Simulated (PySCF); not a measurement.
**doublet AlHSClF−: levels of theory compared**

We compute a comparison of 6 runs (U-r2SCAN/6-311+G**, UB3LYP/6-311+G**, UBHLYP/6-311+G**, UBLYP/6-311+G**, UCAM-B3LYP/6-311+G**, UM06-L/6-311+G**) of doublet AlHSClF−. 

The results are computed with PySCF 2.14.0.

5 further runs of the same task are left out: 5 set aside as unsound or not needed.

### Step 1. The molecule

The species is AlHSClF− (5 atoms), meant as a doublet with charge -1. SMILES of the parent species: `[F][Al]([SH])[Cl]`. The shape is that of a PBE0-D4/def2-TZVP optimisation. This is one conformer, not always the lowest. That shape belongs to the parent species and isn't relaxed for this state.

Bond lengths: F1–Al2 1.637 Å, Al2–S3 2.155 Å, Al2–Cl4 2.076 Å, S3–H5 1.345 Å. Angles: F1–Al2–S3 118.4°, F1–Al2–Cl4 119.2°, S3–Al2–Cl4 122.4°, Al2–S3–H5 91.8°.

### Step 2. The energy at U-r2SCAN/6-311+G(d,p) (run 1)

Input file job.py:

```python
from pyscf import gto, dft

molecule = gto.M(
    atom='''
F     -1.074800    -1.532300     1.120000
Al    -0.434500    -0.368700     0.162600
S      1.608200     0.228100     0.503500
Cl    -1.607500     0.476200    -1.328000
H      1.558300     1.123100    -0.499600
''',
    max_memory=1860,
    spin=1,
    verbose=4,
    basis='6-311+g**',
    charge=-1,
)

mf = dft.UKS(molecule)
mf.xc = 'r2scan'
mf.conv_tol = 1e-10
mf.grids.level = 5
mf.kernel()
if not mf.converged:
    mf = mf.newton().run(mf.mo_coeff, mf.mo_occ)

e_final = mf.e_tot
print(f'total energy: {e_final:.8f} hartree')
```

Launch:

```console
$ OMP_NUM_THREADS=1 python job.py
```

Output:

```text
PySCF version 2.14.0

[INPUT] num. atoms = 5
[INPUT] num. electrons = 57
[INPUT] charge = -1
[INPUT] spin (= nelec alpha-beta = 2S) = 1
[INPUT] symmetry False subgroup None
[INPUT] Mole.unit = angstrom
[INPUT] Symbol           X                Y                Z      unit          X                Y                Z       unit  Magmom
[INPUT]  1 F     -1.074800000000  -1.532300000000   1.120000000000 AA   -2.031077638683  -2.895627340671   2.116493259513 Bohr   0.0
[INPUT]  2 Al    -0.434500000000  -0.368700000000   0.162600000000 AA   -0.821086001124  -0.696742022127   0.307269467854 Bohr   0.0
[INPUT]  3 S      1.608200000000   0.228100000000   0.503500000000 AA    3.039057553526   0.431046529013   0.951477103719 Bohr   0.0
[INPUT]  4 Cl    -1.607500000000   0.476200000000  -1.328000000000 AA   -3.037734745238   0.899887580518  -2.509556293422 Bohr   0.0
[INPUT]  5 H      1.558300000000   1.123100000000  -0.499600000000 AA    2.944760219910   2.122351410499  -0.944107171833 Bohr   0.0

[... 44 lines left out ...]
WARN: HOMO -0.0848471269231169 >= LUMO -0.0848471269231234
[... 58 lines left out ...]
converged SCF energy = -1201.39151342212  <S^2> = 0.75457885  2S+1 = 2.0045736
total energy: -1201.39151342 hartree
```

Run time: 47 s. Hardware: 1 thread of Intel Xeon 6975P-C (Granite Rapids), shared host; peak memory 0.71 GiB.

### Step 3. A single-point energy at UB3LYP/6-311+G(d,p) (run 2)

Input file input.py:

```python
from pyscf import gto, dft

mol = gto.Mole()
mol.atom = '''
F   -1.074800  -1.532300   1.120000
Al  -0.434500  -0.368700   0.162600
S    1.608200   0.228100   0.503500
Cl  -1.607500   0.476200  -1.328000
H    1.558300   1.123100  -0.499600
'''
mol.spin = 1
mol.max_memory = 1860
mol.basis = '6-311+g**'
mol.charge = -1
mol.verbose = 4
mol.build()

mf = dft.UKS(mol, xc='b3lyp')
mf.grids.level = 5
mf.conv_tol = 1e-10
mf.kernel()
if not mf.converged:
    mf = mf.newton().run(mf.mo_coeff, mf.mo_occ)

e_tot = mf.e_tot
print('E = %.10f Eh' % e_tot)
```

Launch:

```console
$ OMP_NUM_THREADS=1 python input.py
```

Output:

```text
PySCF version 2.14.0

[INPUT] num. atoms = 5
[INPUT] num. electrons = 57
[INPUT] charge = -1
[INPUT] spin (= nelec alpha-beta = 2S) = 1
[INPUT] symmetry False subgroup None
[INPUT] Mole.unit = angstrom
[INPUT] Symbol           X                Y                Z      unit          X                Y                Z       unit  Magmom
[INPUT]  1 F     -1.074800000000  -1.532300000000   1.120000000000 AA   -2.031077638683  -2.895627340671   2.116493259513 Bohr   0.0
[INPUT]  2 Al    -0.434500000000  -0.368700000000   0.162600000000 AA   -0.821086001124  -0.696742022127   0.307269467854 Bohr   0.0
[INPUT]  3 S      1.608200000000   0.228100000000   0.503500000000 AA    3.039057553526   0.431046529013   0.951477103719 Bohr   0.0
[INPUT]  4 Cl    -1.607500000000   0.476200000000  -1.328000000000 AA   -3.037734745238   0.899887580518  -2.509556293422 Bohr   0.0
[INPUT]  5 H      1.558300000000   1.123100000000  -0.499600000000 AA    2.944760219910   2.122351410499  -0.944107171833 Bohr   0.0

[... 41 lines left out ...]
WARN: HOMO -0.0868691460946652 >= LUMO -0.0868691460946633
[... 54 lines left out ...]
converged SCF energy = -1201.57392450056  <S^2> = 0.7514022  2S+1 = 2.0014017
E = -1201.5739245006 Eh
```

It took 25 s on 1 thread of Intel Xeon 6975P-C (Granite Rapids), shared host; peak memory 0.68 GiB.

Runs 3 to 5 aren't shown in full; the table further down has their settings and results.

### Step 4. A single-point energy at UM06-L/6-311+G(d,p) (run 6)

Input file input.py:

```python
from pyscf import gto, dft

system = gto.M(
    atom='''
F   -1.074800  -1.532300   1.120000
Al  -0.434500  -0.368700   0.162600
S    1.608200   0.228100   0.503500
Cl  -1.607500   0.476200  -1.328000
H    1.558300   1.123100  -0.499600
''',
    basis='6-311+g**',
    verbose=3,
    spin=1,
    max_memory=1860,
    charge=-1,
)

mf = dft.UKS(system)
mf.xc = 'm06-l'
mf.conv_tol = 1e-10
mf.grids.level = 5
mf.kernel()
if not mf.converged:
    mf = mf.newton().run(mf.mo_coeff, mf.mo_occ)

energy = mf.e_tot
print('E(%s) = %.9f' % ('M06-L', energy))
```

Launch:

```console
$ OMP_NUM_THREADS=1 python input.py
```

Output:

```text
WARN: HOMO -0.0822022149120327 >= LUMO -0.0822022149120322

converged SCF energy = -1201.46772939308  <S^2> = 0.75464081  2S+1 = 2.0046354
E(M06-L) = -1201.467729393
```

Run time: 61 s. Hardware: 1 thread of Intel Xeon 6975P-C (Granite Rapids), shared host; peak memory 0.7 GiB.

### Step 5. All runs side by side

```tsv
run	level	energy (Eh)	HOMO energy (eV)	LUMO energy (eV)	⟨S²⟩	wall time
1	U-r2SCAN/6-311+G**	-1201.391513	1.64	2.33	0.755	47 s
2	UB3LYP/6-311+G**	-1201.573925	1.31	2.42	0.751	25 s
3	UBHLYP/6-311+G**	-1201.475913	0.95	3.07	0.752	26 s
4	UBLYP/6-311+G**	-1201.511744	1.76	2.11	0.751	21 s
5	UCAM-B3LYP/6-311+G**	-1201.524410	0.58	3.20	0.752	39 s
6	UM06-L/6-311+G**	-1201.467729	2.24	2.80	0.755	61 s
```

### Step 6. Summary of results

```
                                 quantity           value
                      run 6: total energy  -1201.46773 Eh
run 6: HOMO energy (highest over α and β)         2.24 eV
 run 6: LUMO energy (lowest over α and β)         2.80 eV
                              run 6: ⟨S²⟩           0.755
```

Totals of different functionals can't be ranked against each other. In runs 1, 2, 3, 4, 5, 6 the HOMO lies above zero, so the outermost electron may be held by the basis alone. All runs together took 3.6 min, the longest 61 s.
